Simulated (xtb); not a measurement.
# C2H7GaO2 (SMILES OC[CH](O)[GaH2]): GFN2-xTB

Aim: the vertical singlet–triplet gap of C2H7GaO2 at GFN2-xTB, from 2 runs. 

The calculation is run with xtb 6.7.1.

12 further runs of the same task are left out: 12 set aside as unsound or not needed.

**1. Starting point**

C2H7GaO2 has 12 atoms, charge 0, and is taken as a singlet. SMILES: `OC[CH](O)[GaH2]`. The shape comes from GFN2-xTB, which is rough for such elements, and wasn't checked as a minimum. This is one conformer, not always the lowest.

Bond lengths: O1–C2 1.437 Å, C2–C3 1.521 Å, C3–O4 1.437 Å, O1–Ga5 2.224 Å, C3–Ga5 2.050 Å, O1–H6 0.965 Å, C2–H7 1.100 Å, C2–H8 1.095 Å, C3–H9 1.094 Å, O4–H10 0.966 Å, Ga5–H11 1.545 Å, Ga5–H12 1.580 Å. Some angles: O1–C2–C3 103.1°, C2–O1–Ga5 92.5°, C2–C3–O4 109.6°, C2–C3–Ga5 97.1°, O4–C3–Ga5 85.9°, O1–Ga5–C3 65.5°, O1–C2–H7 109.4°, O1–C2–H8 110.5°, C3–C2–H7 113.4°, C3–C2–H8 110.7°.

**2. Energy and gradient at GFN2-xTB**

coord reads:

```
$coord angs
    -0.5295100     0.8641900    -0.9578400  O
    -1.1264100    -0.0893900    -0.0640700  C
     0.0458800    -0.5369400     0.7947200  C
     0.8760200    -1.4399200     0.0459000  O
     1.3610400     0.9241900     0.2123800  Ga
    -1.1699800     1.2097800    -1.5916700  H
    -1.5768300    -0.9052300    -0.6489600  H
    -1.8951700     0.3894000     0.5508200  H
    -0.3043900    -1.0062700     1.7192300  H
     0.4330700    -2.2840500    -0.1087600  H
     2.5733900     0.4356000    -0.6113100  H
     1.3128900     2.4386400     0.6595600  H
$end
```

The run is started by

```
$ xtb coord --grad --gfn 2 > run.log
```

Log:

```text
* xtb version 6.7.1
[...]
          :  # basis functions                  33          :
[...]
          :  # electrons                        30          :
[...]
          :  Hamiltonian                  GFN2-xTB          :
[...]
          :  net charge                          0          :
          :  unpaired electrons                  0          :
[...]
   *** convergence criteria satisfied after 12 iterations ***
[...]
         ::                     SUMMARY                     ::
         :::::::::::::::::::::::::::::::::::::::::::::::::::::
         :: total energy             -17.148100737436 Eh    ::
         :: gradient norm              0.000381241013 Eh/a0 ::
         :: HOMO-LUMO gap              5.547455452755 eV    ::
         ::.................................................::
         :: SCC energy               -17.265765782492 Eh    ::
         :: -> isotropic ES            0.048359409615 Eh    ::
         :: -> anisotropic ES          0.008480194391 Eh    ::
         :: -> anisotropic XC          0.000683481352 Eh    ::
         :: -> dispersion             -0.006748159621 Eh    ::
         :: repulsion energy           0.117665045055 Eh    ::
         :: add. restraining           0.000000000000 Eh    ::
         :: total charge              -0.000000000000 e     ::
         :::::::::::::::::::::::::::::::::::::::::::::::::::::
[...]
        15        2.0000           -0.3745252             -10.1914 (HOMO)
        16                         -0.1706600              -4.6439 (LUMO)
[...]
     #   Z          covCN         q      C6AA      α(0)
     1   8          2.179    -0.321    19.335     5.939
     2   6          3.836     0.073    19.333     6.255
     3   6          3.599     0.008    21.028     6.634
     4   8          1.917    -0.371    20.251     6.077
     5  31          3.609     0.080   216.721    33.014
     6   1          0.805     0.310     0.692     1.307
     7   1          0.923     0.027     2.635     2.539
     8   1          0.924     0.037     2.486     2.466
     9   1          0.924     0.009     2.902     2.664
    10   1          0.805     0.280     0.785     1.392
    11   1          0.907    -0.046     4.003     3.130
    12   1          0.897    -0.086     5.094     3.532
[...]
molecular dipole:
                 x           y           z       tot (Debye)
 q only:       -1.353      -0.364      -0.421
   full:       -1.962      -0.702      -0.572       5.493
molecular quadrupole (traceless):
[...]
          | TOTAL ENERGY              -17.148100737436 Eh   |
          | GRADIENT NORM               0.000381241013 Eh/α |
          | HOMO-LUMO GAP               5.547455452755 eV   |
           -------------------------------------------------
[...]
```

Standard error:

```text
normal termination of xtb
```

It took 0.021 s on 1 thread of Arm Neoverse V2, shared host.

**3. The triplet, same level**

xtb.inp reads:

```
$chrg 0
$spin 2
$end
```

mol.xyz reads:

```xyz
12

O     -0.52951000     0.86419000    -0.95784000
C     -1.12641000    -0.08939000    -0.06407000
C      0.04588000    -0.53694000     0.79472000
O      0.87602000    -1.43992000     0.04590000
Ga     1.36104000     0.92419000     0.21238000
H     -1.16998000     1.20978000    -1.59167000
H     -1.57683000    -0.90523000    -0.64896000
H     -1.89517000     0.38940000     0.55082000
H     -0.30439000    -1.00627000     1.71923000
H      0.43307000    -2.28405000    -0.10876000
H      2.57339000     0.43560000    -0.61131000
H      1.31289000     2.43864000     0.65956000
```

The run is started by

```
$ xtb mol.xyz --input xtb.inp --grad > mol.out
```

Log:

```text
* xtb version 6.7.1
[...]
          :  # basis functions                  33          :
[...]
          :  # electrons                        30          :
[...]
          :  Hamiltonian                  GFN2-xTB          :
[...]
          :  net charge                          0          :
          :  unpaired electrons                  2          :
[...]
   *** convergence criteria satisfied after 17 iterations ***
[...]
         ::                     SUMMARY                     ::
         :::::::::::::::::::::::::::::::::::::::::::::::::::::
         :: total energy             -16.928287795688 Eh    ::
         :: gradient norm              0.141866507343 Eh/a0 ::
         :: HOMO-LUMO gap              0.737549575023 eV    ::
         ::.................................................::
         :: SCC energy               -17.045952840743 Eh    ::
         :: -> isotropic ES            0.039717340871 Eh    ::
         :: -> anisotropic ES          0.006166391025 Eh    ::
         :: -> anisotropic XC          0.004604028700 Eh    ::
         :: -> dispersion             -0.006527036697 Eh    ::
         :: repulsion energy           0.117665045055 Eh    ::
         :: add. restraining           0.000000000000 Eh    ::
         :: total charge              -0.000000000000 e     ::
         :::::::::::::::::::::::::::::::::::::::::::::::::::::
[...]
        16        1.0000           -0.1570679              -4.2740 (HOMO)
        17        0.0000           -0.1299634              -3.5365 (LUMO)
[...]
     #   Z          covCN         q      C6AA      α(0)
     1   8          2.179    -0.291    18.798     5.856
     2   6          3.836     0.080    19.231     6.239
     3   6          3.599     0.056    20.207     6.504
     4   8          1.917    -0.357    19.994     6.039
     5  31          3.609    -0.108   221.644    33.387
     6   1          0.805     0.302     0.715     1.328
     7   1          0.923     0.026     2.650     2.546
     8   1          0.924     0.034     2.527     2.486
     9   1          0.924     0.024     2.669     2.555
    10   1          0.805     0.295     0.737     1.348
    11   1          0.907    -0.040     3.851     3.070
    12   1          0.897    -0.021     3.454     2.908
[...]
molecular dipole:
                 x           y           z       tot (Debye)
 q only:       -1.627      -0.536      -0.340
   full:       -2.831      -0.662      -1.280       8.074
molecular quadrupole (traceless):
[...]
          | TOTAL ENERGY              -16.928287795688 Eh   |
          | GRADIENT NORM               0.141866507343 Eh/α |
          | HOMO-LUMO GAP               0.737549575023 eV   |
           -------------------------------------------------
[...]
```

Standard error:

```text
normal termination of xtb
```

It took 0.026 s on 1 thread of Arm Neoverse V2, shared host.

**4. Summary of results**

Level: GFN2-xTB.

```
                                        quantity          value
                           singlet: total energy   -17.14810 Eh
                          singlet: dipole moment         5.49 D
                            singlet: HOMO energy      -10.19 eV
                            singlet: LUMO energy       -4.64 eV
                          singlet: HOMO–LUMO gap        5.55 eV
                      singlet: dispersion energy  -17.72 kJ/mol
               singlet: largest force on an atom     0.011 eV/Å
         singlet: mean polarisability (D4 model)     74.9 bohr³
                           triplet: total energy   -16.92829 Eh
                          triplet: dipole moment         8.07 D
            triplet: HOMO energy (partly filled)       -4.27 eV
                            triplet: LUMO energy       -3.54 eV
                      triplet: dispersion energy  -17.14 kJ/mol
               triplet: largest force on an atom     4.541 eV/Å
         triplet: mean polarisability (D4 model)     74.3 bohr³
vertical energy of the triplet above the singlet       5.981 eV
```

**Reading.** The method runs without spin polarisation, so open shells lack the exchange term that lowers high spin: such gaps come out too high and can have the wrong sign. At this shape the triplet lies 5.98 eV (577 kJ/mol) above the singlet. Mulliken charges (singlet) run from -0.37 on O4 to +0.31 on H6.
